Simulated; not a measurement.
# Ho3F2: a trial structure relaxed

Aim: relax a trial structure of Ho3F2 and see where it ends.

Computed with an electronic-structure code (DFT PBE, scalar-relativistic, plane waves, PAW; 4f electrons in the core of a trivalent norm-conserving potential, unless a step's input says otherwise).

### Step 1. The system as given

It takes space group Pmmm (No. 47, orthorhombic). Conventional cell: a = 4.143 Å, b = 5.097 Å, c = 6.144 Å, α = 90.00°, β = 90.00°, γ = 90.00°. Ho (site symmetry mmm) has 2 F at 2.07 Å in its first shell of neighbours. Around Ho (site symmetry mmm) lie 2 Ho at 2.07 Å. F (site symmetry mmm) has 2 F at 2.55 Å in its first shell of neighbours. F (site symmetry mmm) has 2 Ho at 2.07 Å in its first shell of neighbours.

As a file:

```cif
data_structure
_symmetry_space_group_name_H-M 'Pmmm'
_symmetry_Int_Tables_number 47
_cell_length_a 4.1432
_cell_length_b 5.0969
_cell_length_c 6.1444
_cell_angle_alpha 90.000
_cell_angle_beta 90.000
_cell_angle_gamma 90.000
_cell_volume 129.75
loop_
_atom_site_label
_atom_site_type_symbol
_atom_site_symmetry_multiplicity
_atom_site_Wyckoff_symbol
_atom_site_fract_x
_atom_site_fract_y
_atom_site_fract_z
_atom_site_occupancy
Ho1 Ho 1 c 0.00000 0.00000 0.50000 1
Ho2 Ho 1 b 0.50000 0.00000 0.00000 1
Ho3 Ho 1 a 0.00000 0.00000 0.00000 1
F1 F 1 h 0.50000 0.50000 0.50000 1
F2 F 1 d 0.50000 0.00000 0.50000 1
```

A structure generator made this guess: species swapped into a database cell of Zr3Cd2 (Pmmm, No. 47), with Ho on the Zr sites and F on the Cd sites. Its size is a rough estimate.

### Step 2. A first look at the guess

input.yaml reads:

```yaml
crystal:
  lattice:
    - [4.14319001, 0.0, 0.0]
    - [0.0, 5.09690525, 0.0]
    - [0.0, 0.0, 6.14442884]
  atoms:
    - { symbol: Ho, position: [0.0, 0.0, 0.5] }
    - { symbol: Ho, position: [0.5, 0.0, 0.0] }
    - { symbol: Ho, position: [0.0, 0.0, 0.0] }
    - { symbol: F, position: [0.5, 0.5, 0.5] }
    - { symbol: F, position: [0.5, 0.0, 0.5] }
basis:
  ecutwfc: 690
kpoints:
  mp_grid: { grid: [4, 4, 4] }
hamiltonian:
  xc: pbe
  pseudopotentials:
    kind: paw
    paw: { Ho: "pseudopotentials/pbe/nc/lanthanide_3plus/Ho.nc.paw" }
scf:
  occupations: { method: gaussian, width: 0.1 }
  lower_state_search: "off"
output:
  forces: true
  stress: true
  eigenvalues: true
```

Launch:

```
> dft run input.yaml --threads 1 --pin off --max-ram 2560MiB --backend cpu --events-out ev --progress --plain --runs-dir out
```

Output (excerpt; [...] marks lines left out):

```text
[...]
SCF converged after 14 iterations
Free energy (F): -5212.942441 eV
[...]
E sigma→0 (E₀):  -5212.932217 eV
Entropy (-TS):   -0.020449 eV (-4.090 meV/atom)
Fermi energy:    7.127806 eV
[...]
--- Forces (eV/Å), atoms counted from 1 ---
  atom   1  Ho     0.00000000     0.00000000     0.00000000
  atom   2  Ho     0.00000000     0.00000000     0.00000000
  atom   3  Ho     0.00000000     0.00000000     0.00000000
  atom   4  F      0.00000000     0.00000000     0.00000000
  atom   5  F      0.00000000     0.00000000     0.00000000
[...]
--- Stress (GPa, compression-positive) ---
       52.543014       0.000000       0.000000
        0.000000      -4.880774       0.000000
        0.000000       0.000000       3.035051
  P = ⅓ Tr σ = 16.8991 GPa (168.991 kbar)
--- Band table (eV; the first three rows and the last of 27) ---
[...]
```

Wall time 17 s (1 thread of Arm Neoverse V2, shared host); peak memory 0.46 GiB.

The probe gives pressure 16.9 GPa, largest force 0.00 eV/Å, gap on this mesh none (metal). A guess like this is first relaxed loosely on the coarse mesh.

### Step 3. Rough relaxation on the coarse mesh

Changes to input.yaml since step 2:

```diff
@@ -27 +27,6 @@
   eigenvalues: true
+relax:
+  adjacent_minimum: "off"
+  f_tol: 0.04
+  max_steps: 70
+  cell: { stress_tol: 0.4 }
```

Launch:

```
> dft run input.yaml --threads 1 --pin off --max-ram 2560MiB --backend cpu --events-out ev --progress --plain --runs-dir out
```

Output:

```text
Warning: RAYON_NUM_THREADS=1 ignored (pool sized by the plan → 1); use --threads N
Ho: read from a norm-conserving record beside PAW files; such a site has no one-centre terms, and under a hybrid no exact exchange with its core (scaled_semilocal), whatever hamiltonian.pseudopotentials.frozen_core_exchange says
Engine: dft, aarch64-unknown-linux-gnu
Pseudopotentials: kind: paw
Pseudopotential: Ho, nc, valence charge 11, recommended cutoff 680.284656 eV (normal), <dir>
Pseudopotential: F, paw, valence charge 7, recommended cutoff 420 eV (normal), F.paw
Functional definition: PBE
  parameter kappa = 0.804
  parameter beta = 0.06672455060314922
  exchange = pbe_x(kappa = kappa, mu = beta*pi^2/3)
  correlation = pbe_c(beta = beta)
Crystal: 5 atoms, lattice volume = 129.755 Å³
Basis set: ecut = 690 eV, 5319 PW (Γ), exchange–correlation on 72×90×108 points (8 copies of the dense FFT grid, shifted against one another)
Bands: 29, of which v1, the nominal top of the filled ones, is band 24 counted from 1 (23 counted from 0)
Symmetry: 8 space group operations
Space group: Pmmm (ITA 47), of the structure as read, at distance tolerance 5.1e-5 Å
k-points: 27 of 64
Non-local potential: Ho, projectors of the file, l = 0: 2, l = 1: 2, l = 2: 2, l = 3: 1
Non-local potential: F, projectors of the file, l = 0: 2, l = 1: 2, l = 2: 1
PAW form: soft (Blöchl's): semilocal exchange-correlation on the pseudo side does not see the compensation charge
PAW one-centre angular grid: F, 110 points (default); XC on 64 Gauss nodes
Initial density: superposition of atomic densities (chi_scale 0.1, normalization cell, long waves kept (reshape's long-wave potential 0.58 eV rms))
Initial wavefunctions: pseudopotential atomic-orbital guess
Functional: x = pbe(κ = 0.804, μ = 0.2195149727645171), c = pbe(β = 0.06672455060314922)
SCF iter   1: F=—  HF=-5324.136319 eV  |F-HF|=—  |Δ(HF+E_count)|=         —  Δρ=5.85e-1  dr2=1.06e3  ethr=3.10e-3  ⟨swp⟩=9.2  Hψ=4764  notcnv=0
preconditioner: auto → Kerker (q_TF=auto, 2.303 Å⁻¹)  [metal: Δε(μ)=0.051 eV  Ē_g=7.369 eV  σ=0.100 eV  W_gap=0.28  n_scr=28 (ndim 8)  ℏωp=15.5 eV  f_vac=0.002  D(μ)=4.00/eV (n_scr^D=28)]
SCF iter   2: F=—  HF=-5246.909147 eV  |F-HF|=—  |Δ(HF+E_count)|=    7.72e1  Δρ=3.60e-1  dr2=9.48e1  ethr=3.10e-3  ⟨swp⟩=10.1  Hψ=6069  notcnv=0  defer=21
SCF iter   3: F=—  HF=-5218.532307 eV  |F-HF|=—  |Δ(HF+E_count)|=    2.84e1  Δρ=1.36e-1  dr2=1.97e1  ethr=3.10e-3  ⟨swp⟩=6.3  Hψ=2885  notcnv=0  defer=20
SCF iter   4: F=—  HF=-5214.273074 eV  |F-HF|=—  |Δ(HF+E_count)|=    4.26e0  Δρ=1.02e-1  dr2=1.62e1  ethr=3.10e-3  ⟨swp⟩=6.8  Hψ=2765  notcnv=0  defer=20
SCF iter   5: F=—  HF=-5213.295367 eV  |F-HF|=—  |Δ(HF+E_count)|=   9.78e-1  Δρ=3.45e-2  dr2=1.64e0  ethr=3.10e-3  ⟨swp⟩=4.2  Hψ=1616  notcnv=0  defer=17
SCF iter   6: F=—  HF=-5213.038532 eV  |F-HF|=—  |Δ(HF+E_count)|=   2.57e-1  Δρ=1.20e-2  dr2=4.48e-1  ethr=3.10e-3  ⟨swp⟩=2.8  Hψ=1519  notcnv=0  defer=20
SCF iter   7: F=—  HF=-5212.969149 eV  |F-HF|=—  |Δ(HF+E_count)|=   6.94e-2  Δρ=8.21e-3  dr2=1.47e-1  ethr=9.53e-4  ⟨swp⟩=4.7  Hψ=1534  notcnv=0  defer=24
SCF iter   8: F=—  HF=-5212.947460 eV  |F-HF|=—  |Δ(HF+E_count)|=   2.17e-2  Δρ=2.84e-3  dr2=2.94e-2  ethr=3.12e-4  ⟨swp⟩=2.9  Hψ=1460  notcnv=0  defer=21
SCF iter   9: F=—  HF=-5212.943655 eV  |F-HF|=—  |Δ(HF+E_count)|=   3.80e-3  Δρ=1.97e-3  dr2=7.80e-3  ethr=6.26e-5  ⟨swp⟩=2.4  Hψ=1235  notcnv=0  defer=20
SCF iter  10: F=—  HF=-5212.942713 eV  |F-HF|=—  |Δ(HF+E_count)|=   9.42e-4  Δρ=1.08e-3  dr2=2.30e-3  ethr=1.66e-5  ⟨swp⟩=2.2  Hψ=1126  notcnv=0  defer=21
SCF iter  11: F=—  HF=-5212.942329 eV  |F-HF|=—  |Δ(HF+E_count)|=   3.83e-4  Δρ=3.61e-4  dr2=2.36e-4  ethr=4.89e-6  ⟨swp⟩=2.5  Hψ=1114  notcnv=0  defer=21
SCF iter  12: F=—  HF=-5212.942319 eV  |F-HF|=—  |Δ(HF+E_count)|=   1.04e-5  Δρ=1.01e-4  dr2=2.66e-5  ethr=5.03e-7  ⟨swp⟩=2.6  Hψ=1255  notcnv=0  defer=20
SCF iter  13: F=—  HF=-5212.942441 eV  |F-HF|=—  |Δ(HF+E_count)|=   1.22e-4  Δρ=1.58e-5  dr2=4.07e-7  ethr=5.67e-8  ⟨swp⟩=2.8  Hψ=1377  notcnv=0  defer=20
SCF iter  14: F=-5212.942441 eV  HF=-5212.942441 eV  |F-HF|=4.17e-8  |Δ(HF+E_count)|=   5.41e-7  Δρ=5.26e-6  dr2=7.17e-8  ethr=2.13e-10  ⟨swp⟩=19.3  Hψ=7217  notcnv=0
SCF 1 converged in 14 iterations: F = -5212.942441 eV  dr2 = 7.17e-8
relax step   1: F+E_penalty+E_count = -5212.94244150 eV  Δ(F+E_penalty+E_count) = +0.000e0 eV  max|allowed force component| = 3.534e-29 eV/Å  Δτ_max = 0.0000 Å  P = +16.899 GPa  Ω = 129.755 Å³  (14 SCF iters, dr2 threshold 1.00e-7 eV, accepted)
Crystal: 5 atoms, lattice volume = 135.742 Å³
Basis set: ecut = 690 eV, 5573 PW (Γ), exchange–correlation on 72×90×108 points (8 copies of the dense FFT grid, shifted against one another)
Initial density: handed on by an earlier stage of this run
Initial wavefunctions: those handed on with the density
iter 1 solved again at ethr=2.98e-3 eV; its pass at ethr=3.10e-3 eV (dr2=1.40e0 eV) is discarded
SCF iter   1: F=—  HF=-5214.793297 eV  |F-HF|=—  |Δ(HF+E_count)|=         —  Δρ=1.80e-2  dr2=1.40e0  ethr=2.98e-3  ⟨swp⟩=1.1  Hψ=5346  notcnv=0
preconditioner: auto → LDOS  [metal: Δε(μ)=0.010 eV  Ē_g=5.201 eV  σ=0.100 eV  W_gap=0.05  n_scr=28 (ndim 8)  ℏωp=13.9 eV  f_vac=0.080  D(μ)=3.31/eV (n_scr^D=20)  β→1.0]
SCF iter   2: F=—  HF=-5214.714347 eV  |F-HF|=—  |Δ(HF+E_count)|=   7.89e-2  Δρ=2.24e-2  dr2=6.41e-1  ethr=2.98e-3  ⟨swp⟩=3.4  Hψ=1532  notcnv=0  defer=6
SCF iter   3: F=—  HF=-5214.601241 eV  |F-HF|=—  |Δ(HF+E_count)|=   1.13e-1  Δρ=9.28e-3  dr2=9.49e-2  ethr=1.36e-3  ⟨swp⟩=2.7  Hψ=1570  notcnv=0  defer=23
SCF iter   4: F=—  HF=-5214.585277 eV  |F-HF|=—  |Δ(HF+E_count)|=   1.60e-2  Δρ=4.71e-3  dr2=2.37e-2  ethr=2.02e-4  ⟨swp⟩=2.0  Hψ=1307  notcnv=0  defer=23
SCF iter   5: F=—  HF=-5214.600449 eV  |F-HF|=—  |Δ(HF+E_count)|=   1.52e-2  Δρ=8.80e-3  dr2=1.36e-1  ethr=5.04e-5  ⟨swp⟩=3.0  Hψ=1647  notcnv=0  defer=23  recentre
SCF iter   6: F=—  HF=-5214.582328 eV  |F-HF|=—  |Δ(HF+E_count)|=   1.81e-2  Δρ=1.27e-3  dr2=5.97e-3  ethr=5.04e-5  ⟨swp⟩=2.7  Hψ=1599  notcnv=0  defer=22
SCF iter   7: F=—  HF=-5214.581929 eV  |F-HF|=—  |Δ(HF+E_count)|=   3.99e-4  Δρ=6.92e-4  dr2=1.75e-3  ethr=1.27e-5  ⟨swp⟩=1.7  Hψ=959  notcnv=0  defer=22
SCF iter   8: F=—  HF=-5214.581764 eV  |F-HF|=—  |Δ(HF+E_count)|=   1.66e-4  Δρ=1.70e-4  dr2=5.46e-5  ethr=3.73e-6  ⟨swp⟩=2.1  Hψ=985  notcnv=0  defer=22
SCF iter   9: F=—  HF=-5214.581848 eV  |F-HF|=—  |Δ(HF+E_count)|=   8.44e-5  Δρ=1.67e-4  dr2=5.90e-5  ethr=1.16e-7  ⟨swp⟩=2.9  Hψ=1428  notcnv=0  defer=22
SCF iter  10: F=—  HF=-5214.581841 eV  |F-HF|=—  |Δ(HF+E_count)|=   7.21e-6  Δρ=1.99e-5  dr2=6.47e-7  ethr=1.16e-7  ⟨swp⟩=1.8  Hψ=830  notcnv=0  defer=22
SCF iter  11: F=-5214.581841 eV  HF=-5214.581841 eV  |F-HF|=5.05e-8  |Δ(HF+E_count)|=   7.51e-8  Δρ=5.76e-6  dr2=7.23e-8  ethr=1.06e-9  ⟨swp⟩=11.8  Hψ=4792  notcnv=0
SCF 2 converged in 11 iterations: F = -5214.581841 eV  dr2 = 7.23e-8
relax step   2: F+E_penalty+E_count = -5214.58184085 eV  Δ(F+E_penalty+E_count) = -1.639e0 eV  max|allowed force component| = 1.010e-29 eV/Å  Δτ_max = 0.0000 Å  P = +9.995 GPa  Ω = 135.742 Å³  energy of the carried Pulay correction = -2.912e-4 eV  (11 SCF iters, dr2 threshold 5.00e-7 eV, accepted)
Crystal: 5 atoms, lattice volume = 141.214 Å³
Basis set: ecut = 690 eV, 5833 PW (Γ), exchange–correlation on 72×90×108 points (8 copies of the dense FFT grid, shifted against one another)
iter 1 solved again at ethr=2.90e-3 eV; its pass at ethr=3.10e-3 eV (dr2=1.37e0 eV) is discarded
SCF iter   1: F=—  HF=-5215.740106 eV  |F-HF|=—  |Δ(HF+E_count)|=         —  Δρ=1.82e-2  dr2=1.37e0  ethr=2.90e-3  ⟨swp⟩=1.0  Hψ=5448  notcnv=0
preconditioner: auto → LDOS  [metal: Δε(μ)=0.014 eV  Ē_g=4.825 eV  σ=0.100 eV  W_gap=0.08  n_scr=28 (ndim 8)  ℏωp=13.6 eV  f_vac=0.052  D(μ)=8.15/eV (n_scr^D=86)  β→1.0]
SCF iter   2: F=—  HF=-5215.606951 eV  |F-HF|=—  |Δ(HF+E_count)|=   1.33e-1  Δρ=1.55e-2  dr2=3.81e-1  ethr=2.90e-3  ⟨swp⟩=2.6  Hψ=1351  notcnv=0  defer=2
SCF iter   3: F=—  HF=-5215.565736 eV  |F-HF|=—  |Δ(HF+E_count)|=   4.12e-2  Δρ=6.76e-3  dr2=1.10e-1  ethr=8.11e-4  ⟨swp⟩=2.4  Hψ=1649  notcnv=0  defer=19
SCF iter   4: F=—  HF=-5215.555536 eV  |F-HF|=—  |Δ(HF+E_count)|=   1.02e-2  Δρ=3.46e-3  dr2=4.33e-2  ethr=2.35e-4  ⟨swp⟩=2.1  Hψ=1165  notcnv=0  defer=19
SCF iter   5: F=—  HF=-5215.555231 eV  |F-HF|=—  |Δ(HF+E_count)|=   3.04e-4  Δρ=4.23e-3  dr2=2.48e-2  ethr=9.21e-5  ⟨swp⟩=2.2  Hψ=1436  notcnv=0  defer=18
SCF iter   6: F=—  HF=-5215.551287 eV  |F-HF|=—  |Δ(HF+E_count)|=   3.94e-3  Δρ=1.03e-3  dr2=1.31e-3  ethr=5.27e-5  ⟨swp⟩=2.3  Hψ=1218  notcnv=0  defer=18
SCF iter   7: F=—  HF=-5215.551827 eV  |F-HF|=—  |Δ(HF+E_count)|=   5.40e-4  Δρ=3.51e-4  dr2=3.24e-4  ethr=2.79e-6  ⟨swp⟩=2.3  Hψ=1449  notcnv=0  defer=18
SCF iter   8: F=—  HF=-5215.551692 eV  |F-HF|=—  |Δ(HF+E_count)|=   1.35e-4  Δρ=1.66e-4  dr2=5.23e-5  ethr=6.89e-7  ⟨swp⟩=2.1  Hψ=1020  notcnv=0  defer=18
SCF iter   9: F=—  HF=-5215.551696 eV  |F-HF|=—  |Δ(HF+E_count)|=   3.53e-6  Δρ=3.85e-5  dr2=2.68e-6  ethr=1.11e-7  ⟨swp⟩=2.1  Hψ=1218  notcnv=0  defer=18
SCF iter  10: F=-5215.551696 eV  HF=-5215.551696 eV  |F-HF|=5.65e-8  |Δ(HF+E_count)|=   5.97e-7  Δρ=8.82e-6  dr2=1.36e-7  ethr=1.06e-9  ⟨swp⟩=10.2  Hψ=5133  notcnv=0
SCF 3 converged in 10 iterations: F = -5215.551696 eV  dr2 = 1.36e-7
relax step   3: F+E_penalty+E_count = -5215.55169620 eV  Δ(F+E_penalty+E_count) = -9.699e-1 eV  max|allowed force component| = 2.543e-28 eV/Å  Δτ_max = 0.0000 Å  P = +4.483 GPa  Ω = 141.214 Å³  energy of the carried Pulay correction = -5.498e-4 eV  (10 SCF iters, dr2 threshold 5.00e-7 eV, accepted)
[... 14 lines left out ...]
relax step   4: F+E_penalty+E_count = -5215.98824565 eV  Δ(F+E_penalty+E_count) = -4.365e-1 eV  max|allowed force component| = 7.447e-29 eV/Å  Δτ_max = 0.0000 Å  P = +1.131 GPa  Ω = 141.771 Å³  energy of the carried Pulay correction = -5.939e-4 eV  (9 SCF iters, dr2 threshold 5.00e-7 eV, accepted)
[... 13 lines left out ...]
relax step   5: F+E_penalty+E_count = -5216.08091687 eV  Δ(F+E_penalty+E_count) = -9.267e-2 eV  max|allowed force component| = 5.175e-29 eV/Å  Δτ_max = 0.0000 Å  P = +0.460 GPa  Ω = 136.155 Å³  energy of the carried Pulay correction = -3.565e-4 eV  (8 SCF iters, dr2 threshold 5.00e-7 eV, accepted)
[... 13 lines left out ...]
relax step   6: F+E_penalty+E_count = -5216.09492460 eV  Δ(F+E_penalty+E_count) = -1.401e-2 eV  max|allowed force component| = 2.903e-29 eV/Å  Δτ_max = 0.0000 Å  P = +0.162 GPa  Ω = 134.772 Å³  energy of the carried Pulay correction = -2.970e-4 eV  (8 SCF iters, dr2 threshold 5.00e-7 eV, accepted)
[... 11 lines left out ...]
relax step   7: F+E_penalty+E_count = -5216.11170494 eV  Δ(F+E_penalty+E_count) = -1.678e-2 eV  max|allowed force component| = 3.155e-29 eV/Å  Δτ_max = 0.0000 Å  P = +0.355 GPa  Ω = 134.772 Å³  stress off target by 8.51e-1 GPa  SCF on the basis re-selected at this cell (its energy is not comparable with the rows above)  (6 SCF iters)
[... 14 lines left out ...]
relax step   8: F+E_penalty+E_count = -5216.11450560 eV  Δ(F+E_penalty+E_count) = -2.801e-3 eV  max|allowed force component| = 9.151e-30 eV/Å  Δτ_max = 0.0000 Å  P = -0.074 GPa  Ω = 136.630 Å³  energy of the carried Pulay correction = -7.954e-5 eV  (8 SCF iters, dr2 threshold 5.00e-7 eV, accepted)
iter 1 solved again at ethr=2.99e-8 eV; its pass at ethr=3.10e-3 eV (dr2=1.41e-5 eV) is discarded
SCF iter   1: F=—  HF=-5216.114523 eV  |F-HF|=—  |Δ(HF+E_count)|=         —  Δρ=3.74e-5  dr2=1.92e-7  ethr=2.99e-8  ⟨swp⟩=5.5  Hψ=6976  notcnv=0
preconditioner: auto → Kerker (q_TF=auto, 2.284 Å⁻¹)  [metal: Δε(μ)=0.013 eV  Ē_g=3.957 eV  σ=0.100 eV  W_gap=0.07  n_scr=28 (ndim 8)  ℏωp=13.8 eV  f_vac=0.000  D(μ)=6.05/eV (n_scr^D=52)]
SCF iter   2: F=—  HF=-5216.114577 eV  |F-HF|=—  |Δ(HF+E_count)|=   5.36e-5  Δρ=1.89e-5  dr2=8.47e-8  ethr=4.09e-10  ⟨swp⟩=3.0  Hψ=1575  notcnv=0
SCF iter   3: F=—  HF=-5216.114590 eV  |F-HF|=—  |Δ(HF+E_count)|=   1.32e-5  Δρ=3.93e-6  dr2=2.98e-8  ethr=1.80e-10  ⟨swp⟩=2.1  Hψ=1074  notcnv=0
SCF iter   4: F=—  HF=-5216.114590 eV  |F-HF|=—  |Δ(HF+E_count)|=   3.98e-8  Δρ=2.52e-6  dr2=4.38e-9  ethr=6.35e-11  ⟨swp⟩=2.0  Hψ=1066  notcnv=0
iter 5 did not close the SCF: its close was put off for the readings that it lacked (scf_convergence_deferred on its scf_iter line)
SCF iter   5: F=-5216.114590 eV  HF=-5216.114590 eV  |F-HF|=9.22e-10  |Δ(HF+E_count)|=   1.75e-7  Δρ=4.07e-7  dr2=3.80e-10  ethr=9.32e-12  ⟨swp⟩=2.0  Hψ=1310  notcnv=0
SCF iter   6: F=-5216.114590 eV  HF=-5216.114590 eV  |F-HF|=1.06e-10  |Δ(HF+E_count)|=  9.57e-10  Δρ=2.25e-7  dr2=6.12e-11  ethr=1.00e-12  ⟨swp⟩=4.8  Hψ=3505  notcnv=0
SCF 9 converged in 6 iterations: F = -5216.114590 eV  dr2 = 6.12e-11
relax step   9: F+E_penalty+E_count = -5216.11459004 eV  Δ(F+E_penalty+E_count) = -8.443e-5 eV  max|allowed force component| = 1.341e-29 eV/Å  Δτ_max = 0.0000 Å  P = -0.074 GPa  Ω = 136.630 Å³  stress off target by 1.38e-1 GPa  SCF on the basis re-selected at this cell (its energy is not comparable with the rows above)  (6 SCF iters)
basis re-selected at this cell: Δ(F+E_penalty+E_count) = -8.443e-5 eV, ΔP = +0.000 GPa vs the last step (what re-selecting the basis moved, of the pressure what is left beyond the Pulay correction that the steps carried, after the strain that the cell walked since its last selection, with what the two solves' SCF thresholds leave and, on support functions, any second-order correction that the steps lacked; it is no measure of the basis error at this ecutwfc). This SCF's stress stands 1.38e-1 GPa from its target on what of the cell is left free (relax.cell.stress_tol is 4.00e-1 GPa) and its largest allowed force component is 1.34e-29 eV/Å (relax.f_tol is 4.00e-2 eV/Å): within both
SCF converged after 6 iterations
Free energy (F): -5216.114590 eV
Harris-Foulkes:  -5216.114590 eV  (|F-HF|=1.06e-10)
Internal energy: -5216.084327 eV  (E = F + TS)
E sigma→0 (E₀):  -5216.099458 eV
Entropy (-TS):   -0.030263 eV (-6.053 meV/atom)
Fermi energy:    6.625411 eV
--- Per-component energies (eV) ---
  E_band       = -561.044534
  E_kinetic    = 1308.083430
  E_local      = -3738.840818  (includes V_loc(G=0)·N_el)
  E_nonlocal   = 189.541865
  E_hartree    = 1314.288230
  E_xc         = -1065.185910
  E_vxc        = -817.572941  (∫ρ·V_xc dr)
  E_paw        = -400.036741  (= ΣΔE_a)
  E_vpaw       = -130.832976  (= ΣTr[D̂ρ^β])
  E_aug_tail   = 0.000360  (compensation charges beyond the density's cutoff)
  E_ewald      = -2823.934744
  E_smearing   = -0.030263  (= −TS)
  E_closure    = 0.000000  (closes the sum)
  Σ components = -5216.114590   (vs F -5216.114590, Δ=0.00e0)
--- Forces (eV/Å), atoms counted from 1 ---
  atom   1  Ho     0.00000000     0.00000000     0.00000000
  atom   2  Ho    -0.00000000     0.00000000     0.00000000
  atom   3  Ho     0.00000000     0.00000000     0.00000000
  atom   4  F     -0.00000000     0.00000000     0.00000000
  atom   5  F      0.00000000     0.00000000     0.00000000
  max |Σ_I F_I| component: 3.94e-30 eV/Å
--- Stress (GPa, compression-positive) ---
        0.018966       0.000000       0.000000
        0.000000      -0.138205       0.000000
        0.000000       0.000000      -0.101404
  P = ⅓ Tr σ = -0.0735 GPa (-0.735 kbar)
--- Band table (eV; the first three rows and the last of 27) ---
  k-point 0: bands = ["-43.6881", "-43.0273", "-41.8831", "-20.1258", "-18.6691", "-18.5285", "-18.3226", "-17.7990", "-17.7439", "-16.7104", "-16.5919", "-16.5188", "-14.8445", "-13.8934", "1.6371", "1.6484", "1.7506", "3.4130", "4.2797", "4.4596", "4.6490", "5.5299", "5.8289", "5.9498", "6.0675", "6.8298", "7.6188", "9.0599", "9.4895"]
  k-point 1: bands = ["-43.6872", "-43.0277", "-41.8839", "-20.1246", "-18.5572", "-18.5266", "-18.3244", "-17.8001", "-17.7990", "-16.7119", "-16.7016", "-16.4943", "-14.8447", "-13.8933", "1.5834", "1.6162", "1.6398", "3.8188", "4.2699", "4.5436", "4.9685", "5.6083", "5.8472", "5.9482", "6.3431", "7.2074", "7.2645", "8.9216", "9.1178"]
  k-point 2: bands = ["-43.6863", "-43.0282", "-41.8847", "-20.1235", "-18.5248", "-18.4114", "-18.3262", "-17.8828", "-17.8013", "-16.8126", "-16.7135", "-16.4735", "-14.8450", "-13.8932", "1.4478", "1.5967", "1.6313", "4.0183", "4.2664", "4.9651", "5.3972", "5.8659", "5.9471", "5.9514", "5.9631", "7.8255", "7.9739", "8.1358", "8.1655"]
  k-point 26: bands = ["-43.6858", "-42.8698", "-42.0741", "-18.6106", "-18.5388", "-18.4119", "-18.1065", "-17.6733", "-17.6533", "-17.5418", "-17.0217", "-16.9386", "-16.0322", "-14.0064", "0.7696", "1.4636", "2.5483", "3.9632", "4.2644", "4.5864", "6.3350", "6.7624", "7.5025", "7.5692", "7.7344", "7.9412", "7.9434", "8.3502", "8.9684"]
--- Relaxed structure (7 steps of the walk, 7 accepted, 2 SCFs on fresh bases) ---
  F+E_penalty+E_count = -5216.11459004 eV   max|allowed force component| = 1.341e-29 eV/Å   (the final SCF, on the basis selected at the relaxed cell)
  cell:  # Å, volume = 136.6301 Å³
    - [4.939573576028547, 0.0, 0.0]
    - [0.0, 4.584700494615843, 0.0]
    - [0.0, 0.0, 6.033176365591311]
  atoms:
    - { symbol: Ho, position: [-4.515507086386109e-34, 0.0, 0.5] }
    - { symbol: Ho, position: [0.5, 0.0, 0.0] }
    - { symbol: Ho, position: [-7.931371623505921e-35, 0.0, 0.0] }
    - { symbol: F, position: [0.5, 0.5, 0.5] }
    - { symbol: F, position: [0.5, 0.0, 0.5] }
```

Wall time 1.9 min (1 thread of Arm Neoverse V2, shared host); peak memory 0.49 GiB.

Step by step:

```csv
step,E - E(step 1) (eV/cell),largest force component (eV/Å),pressure (GPa),volume (Å³)
1,0.0000,0.0000,16.90,129.75
2,-1.6394,0.0000,9.99,135.74
3,-2.6093,0.0000,4.48,141.21
4,-3.0458,0.0000,1.13,141.77
5,-3.1385,0.0000,0.46,136.16
6,-3.1525,0.0000,0.16,134.77
7,-3.1693,0.0000,0.36,134.77
8,-3.1721,0.0000,-0.07,136.63
9,-3.1721,0.0000,-0.07,136.63
```

Step 1 is the start. Steps 7, 9 each repeat the geometry before them on a plane-wave basis chosen anew, so the energy can jump there without any move.

|  | before | after | change |
| --- | --- | --- | --- |
| a (Å) | 4.143 | 4.940 | +19.2 % |
| b (Å) | 5.097 | 4.585 | -10.0 % |
| c (Å) | 6.144 | 6.033 | -1.8 % |
| volume (Å³/atom) | 25.95 | 27.33 | +5.3 % |
| shortest distance (Å) | 2.072 | 2.292 | +10.7 % |
| space group (0.01 Å) | Pmmm | Pmmm | same |

The run keeps the 8 symmetry operations of the start, so it could not have lowered the symmetry.

(Continued in part 2 of 3.)
